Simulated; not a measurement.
# BaFeO3: one candidate of a structure search, part 2 of 2

Aim: relax a trial structure of BaFeO3 and see where it ends.

DFT PBE, scalar-relativistic, plane waves, PAW.

### Step 4. Coarse relaxation, continued

The end of the coarse run is made exact in the group found at a tolerance of 0.06 Å and reduced to its primitive cell.

The input, input.yaml:

```yaml
crystal:
  lattice:
    - [4.7377291907, 0.0, 0.0]
    - [0.0, 4.7377291907, 0.0]
    - [0.0, 0.0, 3.4416328867]
  atoms:
    - { symbol: Ba, position: [0.5, 0.5, 0.5] }
    - { symbol: Fe, position: [0.0, 0.0, 0.5], spin: 2.59 }
    - { symbol: O, position: [0.0, 0.0, 0.0], spin: -0.4 }
    - { symbol: O, position: [0.0, 0.5, 0.0], spin: -0.4 }
    - { symbol: O, position: [0.5, 0.0, 0.0], spin: -0.4 }
basis:
  ecutwfc: 420
kpoints:
  mp_grid: { grid: [4, 4, 6] }
hamiltonian:
  xc: pbe
scf:
  occupations: { method: gaussian, width: 0.1 }
  lower_state_search: "off"
output:
  forces: true
  stress: true
  eigenvalues: true
  populations: true
magnetization:
  spin_polarized: true
relax:
  adjacent_minimum: "off"
  f_tol: 0.04
  max_steps: 70
  cell: { stress_tol: 0.4 }
```

Started as:

```console
$ dft run input.yaml --threads 1 --pin off --max-ram 2560MiB --backend cpu --events-out ev --progress --plain --runs-dir out
```

Log (excerpt; [...] marks lines left out):

```text
[...]
relax step   2: F+E_penalty+E_count = -12128.34921182 eV  Δ(F+E_penalty+E_count) = -9.604e-10 eV  max|allowed force component| = 1.392e-29 eV/Å  Δτ_max = 0.0000 Å  P = -0.043 GPa  Ω = 77.251 Å³  stress off target by 3.44e-1 GPa  SCF on the basis re-selected at this cell (its energy is not [...]
SCF converged after 3 iterations
Magnetization: 1.9570 μB (22.9785 up, 21.0215 down)
[...]
    - { symbol: Fe, position: [0.0, 0.0, 0.49999999999999994] }
    - { symbol: O, position: [0.0, 0.0, 0.0] }
    - { symbol: O, position: [0.0, 0.5, 0.0] }
    - { symbol: O, position: [0.5, 0.0, 0.0] }
--- Löwdin populations: 5 sites ---
  site symbol       q [e]    m [muB]
     0     Ba      8.2849     0.0124
     1     Fe     15.0689     2.9494
     2      O      6.4836    -0.0550
     3      O      6.8650    -0.4975
     4      O      6.8650    -0.4975
  spilling = 0.009831 (of n_electrons = 44.000000)
```

Run time: 21 s. Hardware: 1 thread of Intel Xeon at 2.70GHz, shared host; peak memory 0.45 GiB.

By site:

| atom | moment in the atom's sphere (μB) | Löwdin electrons |
| --- | --- | --- |
| Ba1 | 0.01 | 8.28 |
| Fe2 | 2.37 | 15.07 |
| O3 | -0.14 | 6.48 |
| O4 | -0.46 | 6.87 |
| O5 | -0.46 | 6.87 |

The Löwdin counts miss 0.43 of the 44 electrons, which the atomic orbitals do not span, so they are no charges.

### Step 5. Relaxation on the finer mesh

The end of the coarse run is made exact in the group found at a tolerance of 0.06 Å and reduced to its primitive cell.

The input, input.yaml:

```yaml
crystal:
  lattice:
    - [4.7377291907, 0.0, 0.0]
    - [0.0, 4.7377291907, 0.0]
    - [0.0, 0.0, 3.4416328867]
  atoms:
    - { symbol: Ba, position: [0.5, 0.5, 0.5] }
    - { symbol: Fe, position: [0.0, 0.0, 0.5], spin: 2.6 }
    - { symbol: O, position: [0.0, 0.0, 0.0], spin: -0.39 }
    - { symbol: O, position: [0.0, 0.5, 0.0], spin: -0.39 }
    - { symbol: O, position: [0.5, 0.0, 0.0], spin: -0.39 }
basis:
  ecutwfc: 420
kpoints:
  mp_grid: { grid: [8, 8, 12] }
hamiltonian:
  xc: pbe
scf:
  occupations: { method: gaussian, width: 0.1 }
output:
  forces: true
  stress: true
  eigenvalues: true
  populations: true
  write_density: true
  write_potential: true
  elf: true
  volumetric_format: npy
magnetization:
  spin_polarized: true
relax:
  adjacent_minimum: "off"
  f_tol: 0.01
  max_steps: 80
  cell: { stress_tol: 0.05 }
```

Started as:

```console
$ dft run input.yaml --threads 1 --pin off --max-ram 2560MiB --backend cpu --events-out ev --progress --plain --runs-dir out
```

Log:

```text
Warning: RAYON_NUM_THREADS=1 ignored (pool sized by the plan → 1); use --threads N
[... 10 set-up lines as earlier in the session ...]
Crystal: 5 atoms, lattice volume = 77.251 Å³
Basis set: ecut = 420 eV, 1499 PW (Γ), exchange–correlation on 64×64×48 points (8 copies of the dense FFT grid, shifted against one another)
Bands: 29, of which v1, the nominal top of the filled ones, is band 22 counted from 1 (21 counted from 0)
[... 1 set-up line as earlier in the session ...]
Space group: P4/mmm (ITA 123), of the structure as read, at distance tolerance 4.3e-5 Å
Magnetic group: BNS 123.339 (UNI 999), of the structure as read, at distance tolerance 4.3e-5 Å
k-points: 105 of 768
[... 7 set-up lines as earlier in the session ...]
Initial density: superposition of atomic densities (chi_scale 0.1, normalization cell, long waves kept (reshape's long-wave potential 0.01 eV rms))
Starting moments: Σ|m| = 3.77 μB on 4 of 5 sites
[... 2 set-up lines as earlier in the session ...]
SCF iter   1: F=—  HF=-12130.024470 eV  |F-HF|=—  |Δ(HF+E_count)|=         —  Δρ=7.30e-2 (↑7.04e-2 ↓7.30e-2)  dr2=1.66e1  dr2_m=2.35e-1  M=1.865 μB ∫|m|=3.224 μB  β_m=0.30  ethr=3.10e-3  ⟨swp⟩=9.3  Hψ=34201  notcnv=0
Mixer restart at iter 1: flushing history
preconditioner: auto → Kerker (q_TF=auto, 2.484 Å⁻¹)  [metal: Δε(μ)=0.001 eV  Ē_g=9.553 eV  σ=0.100 eV  W_gap=0.00  n_scr=18 (ndim 8)  ℏωp=24.6 eV  f_vac=0.000  D(μ)=4.30/eV (n_scr^D=38)]
spin=Collinear: Kerker preconditioning applied to the charge; magnetization (m = ρ↑ − ρ↓) channel mixes plain (no charge-response kernel on spin).
SCF iter   2: F=—  HF=-12127.839361 eV  |F-HF|=—  |Δ(HF+E_count)|=    2.19e0  Δρ=3.70e-2 (↑3.53e-2 ↓3.70e-2)  dr2=5.17e0  dr2_m=1.34e-1  M=1.858 μB ∫|m|=3.256 μB  β_m=0.42  ethr=3.10e-3  ⟨swp⟩=3.1  Hψ=14166  notcnv=0  defer=377
SCF iter   3: F=—  HF=-12127.424490 eV  |F-HF|=—  |Δ(HF+E_count)|=   4.15e-1  Δρ=1.82e-2 (↑1.82e-2 ↓1.75e-2)  dr2=1.13e0  dr2_m=5.39e-2  M=1.915 μB ∫|m|=3.357 μB  β_m=0.59  ethr=3.10e-3  ⟨swp⟩=3.0  Hψ=12640  notcnv=0  defer=401
SCF iter   4: F=—  HF=-12128.270114 eV  |F-HF|=—  |Δ(HF+E_count)|=   8.46e-1  Δρ=1.52e-2 (↑1.08e-2 ↓1.52e-2)  dr2=5.85e-1  dr2_m=1.84e-2  M=1.935 μB ∫|m|=3.552 μB  β_m=0.62  ethr=2.57e-3  ⟨swp⟩=3.7  Hψ=12836  notcnv=0  defer=393
SCF iter   5: F=—  HF=-12128.304089 eV  |F-HF|=—  |Δ(HF+E_count)|=   3.40e-2  Δρ=8.72e-3 (↑8.72e-3 ↓7.57e-3)  dr2=8.02e-2  dr2_m=3.54e-2  M=1.929 μB ∫|m|=3.784 μB  β_m=0.81  ethr=1.33e-3  ⟨swp⟩=3.1  Hψ=11394  notcnv=0  defer=404
SCF iter   6: F=—  HF=-12128.348979 eV  |F-HF|=—  |Δ(HF+E_count)|=         —  Δρ=1.26e-2 (↑1.26e-2 ↓2.46e-3)  dr2=8.79e-2  dr2_m=3.39e-2  M=1.970 μB ∫|m|=4.228 μB  β_m=0.81  ethr=1.82e-4  ⟨swp⟩=3.0  Hψ=12839  notcnv=0  defer=418
Mixer restart at iter 6: flushing history
SCF iter   7: F=—  HF=-12128.356237 eV  |F-HF|=—  |Δ(HF+E_count)|=   7.26e-3  Δρ=5.65e-3 (↑5.65e-3 ↓4.66e-3)  dr2=4.12e-2  dr2_m=9.71e-4  M=1.969 μB ∫|m|=4.235 μB  β_m=0.69  ethr=1.82e-4  ⟨swp⟩=3.0  Hψ=12431  notcnv=0  defer=416
SCF iter   8: F=—  HF=-12128.347751 eV  |F-HF|=—  |Δ(HF+E_count)|=   8.49e-3  Δρ=3.88e-3 (↑3.88e-3 ↓1.27e-3)  dr2=1.20e-2  dr2_m=2.87e-3  M=1.972 μB ∫|m|=4.265 μB  β_m=0.69  ethr=9.37e-5  ⟨swp⟩=2.2  Hψ=13115  notcnv=0  defer=434
SCF iter   9: F=—  HF=-12128.346127 eV  |F-HF|=—  |Δ(HF+E_count)|=   1.62e-3  Δρ=7.39e-4 (↑7.30e-4 ↓7.39e-4)  dr2=1.72e-4  dr2_m=3.42e-4  M=1.976 μB ∫|m|=4.278 μB  β_m=0.75  ethr=2.73e-5  ⟨swp⟩=2.0  Hψ=10539  notcnv=0  defer=434
SCF iter  10: F=—  HF=-12128.346241 eV  |F-HF|=—  |Δ(HF+E_count)|=   1.14e-4  Δρ=4.76e-4 (↑2.24e-4 ↓4.76e-4)  dr2=2.41e-4  dr2_m=3.85e-5  M=1.978 μB ∫|m|=4.286 μB  β_m=0.87  ethr=3.92e-7  ⟨swp⟩=2.1  Hψ=10596  notcnv=0  defer=434
SCF iter  11: F=—  HF=-12128.346278 eV  |F-HF|=—  |Δ(HF+E_count)|=   3.74e-5  Δρ=1.63e-4 (↑1.18e-4 ↓1.63e-4)  dr2=2.80e-5  dr2_m=3.87e-6  M=1.979 μB ∫|m|=4.289 μB  β_m=0.82  ethr=3.92e-7  ⟨swp⟩=2.0  Hψ=9526  notcnv=0  defer=434
SCF iter  12: F=—  HF=-12128.346892 eV  |F-HF|=—  |Δ(HF+E_count)|=   6.14e-4  Δρ=6.03e-5 (↑3.46e-5 ↓6.03e-5)  dr2=4.29e-6  dr2_m=7.50e-7  M=1.979 μB ∫|m|=4.290 μB  β_m=0.91  ethr=6.37e-8  ⟨swp⟩=2.0  Hψ=10514  notcnv=0  defer=433
SCF iter  13: F=—  HF=-12128.346893 eV  |F-HF|=—  |Δ(HF+E_count)|=   9.16e-7  Δρ=2.49e-5 (↑2.49e-5 ↓1.62e-5)  dr2=1.09e-6  dr2_m=7.26e-8  M=1.979 μB ∫|m|=4.291 μB  β_m=0.92  ethr=9.76e-9  ⟨swp⟩=2.0  Hψ=9179  notcnv=0  defer=433
SCF iter  14: F=—  HF=-12128.346893 eV  |F-HF|=—  |Δ(HF+E_count)|=   1.46e-7  Δρ=9.15e-6 (↑9.15e-6 ↓5.22e-6)  dr2=1.14e-7  dr2_m=1.26e-8  M=1.979 μB ∫|m|=4.291 μB  β_m=0.96  ethr=2.49e-9  ⟨swp⟩=2.0  Hψ=9861  notcnv=0  defer=433
SCF iter  15: F=—  HF=-12128.346893 eV  |F-HF|=—  |Δ(HF+E_count)|=   2.32e-8  Δρ=5.18e-6 (↑4.96e-6 ↓5.18e-6)  dr2=3.75e-8  dr2_m=7.20e-9  M=1.979 μB ∫|m|=4.291 μB  β_m=0.90  ethr=2.59e-10  ⟨swp⟩=2.0  Hψ=9862  notcnv=0  defer=433
iter 16 did not close the SCF: its close was put off until two iterations running show no level that it waits for move by more than its bar (scf_convergence_deferred on its scf_iter line)
SCF iter  16: F=-12128.346893 eV  HF=-12128.346893 eV  |F-HF|=5.92e-8  |Δ(HF+E_count)|=   1.65e-8  Δρ=7.04e-6 (↑7.04e-6 ↓1.74e-6)  dr2=6.94e-8  dr2_m=5.92e-9  M=1.979 μB ∫|m|=4.291 μB  β_m=0.95  ethr=8.53e-11  ⟨swp⟩=14.1  Hψ=47897  notcnv=0
iter 17 did not close the SCF: its close was put off until two iterations running show no level that it waits for move by more than its bar (scf_convergence_deferred on its scf_iter line)
SCF iter  17: F=-12128.346893 eV  HF=-12128.346893 eV  |F-HF|=2.70e-8  |Δ(HF+E_count)|=   3.69e-9  Δρ=3.40e-6 (↑3.40e-6 ↓2.86e-6)  dr2=2.99e-8  dr2_m=1.11e-9  M=1.979 μB ∫|m|=4.291 μB  β_m=0.98  ethr=8.53e-11  ⟨swp⟩=5.4  Hψ=31920  notcnv=0
SCF iter  18: F=-12128.346893 eV  HF=-12128.346893 eV  |F-HF|=9.90e-10  |Δ(HF+E_count)|=   2.12e-9  Δρ=7.59e-7 (↑4.67e-7 ↓7.59e-7)  dr2=1.10e-9  dr2_m=6.59e-11  M=1.979 μB ∫|m|=4.291 μB  ethr=6.80e-11  ⟨swp⟩=5.2  Hψ=31648  notcnv=0
SCF 1 converged in 18 iterations: F = -12128.346893 eV  dr2 = 1.10e-9
relax step   1: F+E_penalty+E_count = -12128.34689334 eV  Δ(F+E_penalty+E_count) = +0.000e0 eV  max|allowed force component| = 1.073e-29 eV/Å  Δτ_max = 0.0000 Å  P = +0.154 GPa  Ω = 77.251 Å³  (18 SCF iters, dr2 threshold 1.00e-7 eV, accepted)
[... 15 lines left out ...]
relax step   2: F+E_penalty+E_count = -12128.34773229 eV  Δ(F+E_penalty+E_count) = -8.389e-4 eV  max|allowed force component| = 4.733e-30 eV/Å  Δτ_max = 0.0000 Å  P = +0.203 GPa  Ω = 77.068 Å³  energy of the carried Pulay correction = +5.314e-4 eV  (7 SCF iters, dr2 threshold 5.00e-7 eV, accepted)
[... 12 lines left out ...]
relax step   3: F+E_penalty+E_count = -12128.34734927 eV  Δ(F+E_penalty+E_count) = +3.830e-4 eV  max|allowed force component| = 7.415e-30 eV/Å  Δτ_max = 0.0000 Å  P = +0.049 GPa  Ω = 77.223 Å³  energy of the carried Pulay correction = +2.652e-5 eV  (7 SCF iters, dr2 threshold 2.94e-7 eV, accepted)
[... 12 lines left out ...]
relax step   4: F+E_penalty+E_count = -12128.34720593 eV  Δ(F+E_penalty+E_count) = +1.433e-4 eV  max|allowed force component| = 7.179e-30 eV/Å  Δτ_max = 0.0000 Å  P = -0.001 GPa  Ω = 77.269 Å³  energy of the carried Pulay correction = -1.244e-4 eV  (7 SCF iters, dr2 threshold 2.05e-8 eV, accepted)
[... 15 lines left out ...]
relax step   5: F+E_penalty+E_count = -12128.34733947 eV  Δ(F+E_penalty+E_count) = -1.335e-4 eV  max|allowed force component| = 7.731e-30 eV/Å  Δτ_max = 0.0000 Å  P = +0.002 GPa  Ω = 77.269 Å³  stress off target by 1.62e-2 GPa  SCF on the basis re-selected at this cell (its energy is not comparable with the rows above)  (9 SCF iters)
basis re-selected at this cell: Δ(F+E_penalty+E_count) = -1.335e-4 eV, ΔP = +0.003 GPa vs the last step (what re-selecting the basis moved, of the pressure what is left beyond the Pulay correction that the steps carried, after the strain that the cell walked since its last selection, with what the two solves' SCF thresholds leave and, on support functions, any second-order correction that the steps lacked; it is no measure of the basis error at this ecutwfc). This SCF's stress stands 1.62e-2 GPa from its target on what of the cell is left free (relax.cell.stress_tol is 5.00e-2 GPa) and its largest allowed force component is 7.73e-30 eV/Å (relax.f_tol is 1.00e-2 eV/Å): within both
SCF converged after 9 iterations
Magnetization: 1.9834 μB (22.9917 up, 21.0083 down)
Absolute magnetization: 4.3196 μB (∫|ρ↑−ρ↓|, with the PAW one-centre terms)
Spin contamination: 1.1368 ħ² per cell (⟨S²⟩ above its minimum at these occupations)
Per-site moments (μB) at R_I (Å): [(0.013069163523267825, 1.207906629374424), (2.3950775619894915, 0.7112389254408423), (-0.14437996715822213, 0.7112389254408423), (-0.4622616968137499, 0.976308156385287), (-0.4622616968137493, 0.976308156385287)]
Free energy (F): -12128.347339 eV
Harris-Foulkes:  -12128.347339 eV  (|F-HF|=3.64e-11)
Internal energy: -12128.338643 eV  (E = F + TS)
E sigma→0 (E₀):  -12128.342991 eV
Entropy (-TS):   -0.008696 eV (-1.739 meV/atom)
Fermi energy:    8.350211 eV
--- Per-component energies (eV) ---
  E_band       = -408.530195
  E_kinetic    = 1028.452431
  E_local      = -4618.419755  (includes V_loc(G=0)·N_el)
  E_nonlocal   = 427.564729
  E_hartree    = 1879.345766
  E_xc         = -502.257972
  E_vxc        = -562.857106  (∫ρ·V_xc dr)
  E_paw        = -7066.321687  (= ΣΔE_a)
  E_vpaw       = -441.969464  (= ΣTr[D̂ρ^β])
  E_aug_tail   = 0.007739  (compensation charges beyond the density's cutoff)
  E_ewald      = -3276.709895
  E_smearing   = -0.008696  (= −TS)
  E_closure    = 0.000000  (closes the sum)
  Σ components = -12128.347339   (vs F -12128.347339, Δ=0.00e0)
--- Forces (eV/Å), atoms counted from 1 ---
  atom   1  Ba     0.00000000     0.00000000     0.00000000
  atom   2  Fe    -0.00000000    -0.00000000     0.00000000
  atom   3  O      0.00000000    -0.00000000     0.00000000
  atom   4  O      0.00000000    -0.00000000     0.00000000
  atom   5  O      0.00000000     0.00000000     0.00000000
  max |Σ_I F_I| component: 1.06e-29 eV/Å
--- Stress (GPa, compression-positive) ---
       -0.004632       0.000000       0.000000
        0.000000      -0.004632       0.000000
        0.000000       0.000000       0.016207
  P = ⅓ Tr σ = 0.0023 GPa (0.023 kbar)
--- Band table (eV; the first three rows and the last of 210) ---
  k-point 0 ↑: bands = ["-80.6933", "-47.5465", "-46.3574", "-46.3574", "-17.9386", "-11.0800", "-7.1432", "-7.0407", "-3.2119", "-3.2119", "-2.2082", "3.7789", "3.7789", "3.8283", "5.3111", "5.3111", "5.6389", "5.8231", "6.3593", "7.5164", "7.6048", "7.6048", "7.6529", "9.4813", "9.4813", "10.8162", "12.1805", "13.7061", "13.8107"]
[... 3 lines left out ...]
--- Relaxed structure (4 steps of the walk, 4 accepted, 1 SCFs on fresh bases) ---
  F+E_penalty+E_count = -12128.34733947 eV   max|allowed force component| = 7.731e-30 eV/Å   (the final SCF, on the basis selected at the relaxed cell)
  cell:  # Å, volume = 77.2694 Å³
    - [4.73361530368624, 1.0712209391227491e-34, 0.0]
    - [1.0712209391227491e-34, 4.73361530368624, 0.0]
    - [0.0, 0.0, 3.4484311536525687]
  atoms:
    - { symbol: Ba, position: [0.5, 0.5, 0.5] }
    - { symbol: Fe, position: [1.5714575713490265e-36, -3.1753869909129868e-37, 0.5] }
    - { symbol: O, position: [9.361320597130202e-37, 7.944282636346744e-38, 0.0] }
    - { symbol: O, position: [-6.493904430261414e-37, 0.5, 0.0] }
    - { symbol: O, position: [0.5, -7.965992563519944e-38, 0.0] }
--- Löwdin populations: 5 sites ---
  site symbol       q [e]    m [muB]
     0     Ba      8.2843     0.0125
     1     Fe     15.0673     2.9857
     2      O      6.4903    -0.0539
     3      O      6.8629    -0.5030
     4      O      6.8629    -0.5030
  spilling = 0.009823 (of n_electrons = 44.000000)
```

Wall time 4 min (1 thread of Intel Xeon at 2.70GHz, shared host); peak memory 0.67 GiB.

Relaxation path:

```csv
step,E - E(step 1) (eV/cell),largest force component (eV/Å),pressure (GPa),volume (Å³)
1,0.0000,0.0000,0.15,77.25
2,-0.0008,0.0000,0.20,77.07
3,-0.0005,0.0000,0.05,77.22
4,-0.0003,0.0000,0.00,77.27
5,-0.0004,0.0000,0.00,77.27
```

Step 1 is the start. Step 5 repeats the geometry before it on a plane-wave basis chosen anew for that cell, so its energy need not be comparable with the rows above.

|  | before | after | change |
| --- | --- | --- | --- |
| a (Å) | 4.738 | 4.734 | -0.1 % |
| b (Å) | 4.738 | 4.734 | -0.1 % |
| c (Å) | 3.442 | 3.448 | +0.2 % |
| volume (Å³/atom) | 15.45 | 15.45 | 0.0 % |
| shortest distance (Å) | 1.721 | 1.724 | +0.2 % |
| space group (0.01 Å) | P4/mmm | P4/mmm | same |

The run keeps the 16 symmetry operations of the start, so it could not have lowered the symmetry.

Site by site:

| atom | moment in the atom's sphere (μB) | Löwdin electrons |
| --- | --- | --- |
| Ba1 | 0.01 | 8.28 |
| Fe2 | 2.40 | 15.07 |
| O3 | -0.14 | 6.49 |
| O4 | -0.46 | 6.86 |
| O5 | -0.46 | 6.86 |

The Löwdin counts miss 0.43 of the 44 electrons, which the atomic orbitals do not span, so they are no charges.

Density in a lattice plane of the grid's cell (edges 4.73 and 3.45 Å, at 0.000 of the third edge), which holds Fe and O.

Values in e/Å³, 8 rows by 12 columns:
```
 4.34  2.21  0.47  0.16  0.40  1.95  4.07  1.95  0.40  0.16  0.47  2.21
 1.38  0.81  0.27  0.11  0.16  0.39  0.60  0.39  0.16  0.11  0.27  0.81
10.80  4.61  0.47  0.11  0.07  0.09  0.11  0.09  0.07  0.11  0.47  4.61
35.75 12.97  0.95  0.13  0.06  0.05  0.05  0.05  0.06  0.13  0.95 12.97
10.80  4.61  0.47  0.11  0.07  0.09  0.11  0.09  0.07  0.11  0.47  4.61
 1.38  0.81  0.27  0.11  0.16  0.39  0.60  0.39  0.16  0.11  0.27  0.81
 4.34  2.21  0.47  0.16  0.40  1.95  4.07  1.95  0.40  0.16  0.47  2.21
 7.68  4.37  0.69  0.20  0.62  3.84  7.60  3.84  0.62  0.20  0.69  4.37
```
Columns run along the first of these edges and rows up along the second, over one cell in 12 and 8 even steps from the bottom left corner. Atoms in the plane (fractional): Fe at (0.00, 0.50), O at (0.00, 0.00), O at (0.50, 0.00).

ELF in the same plane.

Ten even steps from ' ' (0.04) to '@' (0.89):
```
++##%%@@##::  ::**%%%%##**##%%%%**::  ::##@@%%##
%%@@%%%%++..  ..++%%@@@@@@@@@@%%++..  ..++%%%%@@
++++====::..  ..--**%%@@@@@@%%**--..  ..::====++
::....          ..==**######**==..          ....
++++--::          ..::------::..          ::--++
@@%%**--..                              ..--**%%
@@@@##==::                              ::==##@@
@@%%**--..                              ..--**%%
++++--::          ..::------::..          ::--++
::....          ..==**######**==..          ....
++++====::..  ..--**%%@@@@@@%%**--..  ..::====++
%%@@%%%%++..  ..++%%@@@@@@@@@@%%++..  ..++%%%%@@
++##%%@@##::  ::**%%%%##**##%%%%**::  ::##@@%%##
::==%%%%##::  ::**%%##==::==##%%**::  ::##%%%%==
```
Columns run along the first of these edges and rows up along the second, over one cell in 24 and 14 even steps from the bottom left corner. Atoms in the plane (fractional): Fe at (0.00, 0.50), O at (0.00, 0.00), O at (0.50, 0.00).

Both are smooth fields of the valence electrons: close to the nuclei they are not physical.

Spin density (up less down) in a lattice plane of the grid's cell (edges 4.73 and 3.45 Å, at 0.000 of the third edge), which holds Fe and O.

Ten even steps from ' ' (-1.36 e/Å³) to '@' (7.26 e/Å³):
```
....................    ..    ..................
................................................
................................................
................................................
----::::..................................::::--
##++--::..................................::--++
@@##==::::..............................::::==##
##++--::..................................::--++
----::::..................................::::--
................................................
................................................
................................................
....................    ..    ..................
..................              ................
```
Columns run along the first of these edges and rows up along the second, over one cell in 24 and 14 even steps from the bottom left corner. Atoms in the plane (fractional): Fe at (0.00, 0.50), O at (0.00, 0.00), O at (0.50, 0.00).

Outside the cores ELF peaks at 0.88 beside O, off the lines to its neighbours, 0.6 Å from O; 0.83 in the shell around O, 0.6 Å from O.

### Step 6. Outcome

This closing draws on all 2 parts. Changes of volume or cell count from the first structure of part 1.

```
                                                              quantity                                                                      value
                                symmetry at the end (tolerance 0.05 Å)                                               space group P4/mmm (No. 123)
                                                     conventional cell  a = 4.734 Å, b = 4.734 Å, c = 3.448 Å, α = 90.00°, β = 90.00°, γ = 90.00°
                                                                volume                                                              15.45 Å³/atom
energy over the elements (uncorrected; H, N, O, F and Cl as molecules)                                                              -0.68 eV/atom
                                                       gap on the mesh                                                               none (metal)
                                                          total moment                                                               1.98 μB/cell
```

In words: The space group P4/mmm (No. 123) is kept, and the volume per atom shrinks by 11.7 % from the first guess. It lies below the elements, which doesn't yet make it stable: competing phases were not computed in this session. No finished test with a distortion of lower symmetry is shown, so the end may be a saddle point. With one magnetic atom in the cell only ferromagnetic order fits, and no U was applied, so an antiferromagnetic state was not tested. Without a U such compounds often come out metallic though many are antiferromagnetic insulators. Other magnetic orders were not searched.
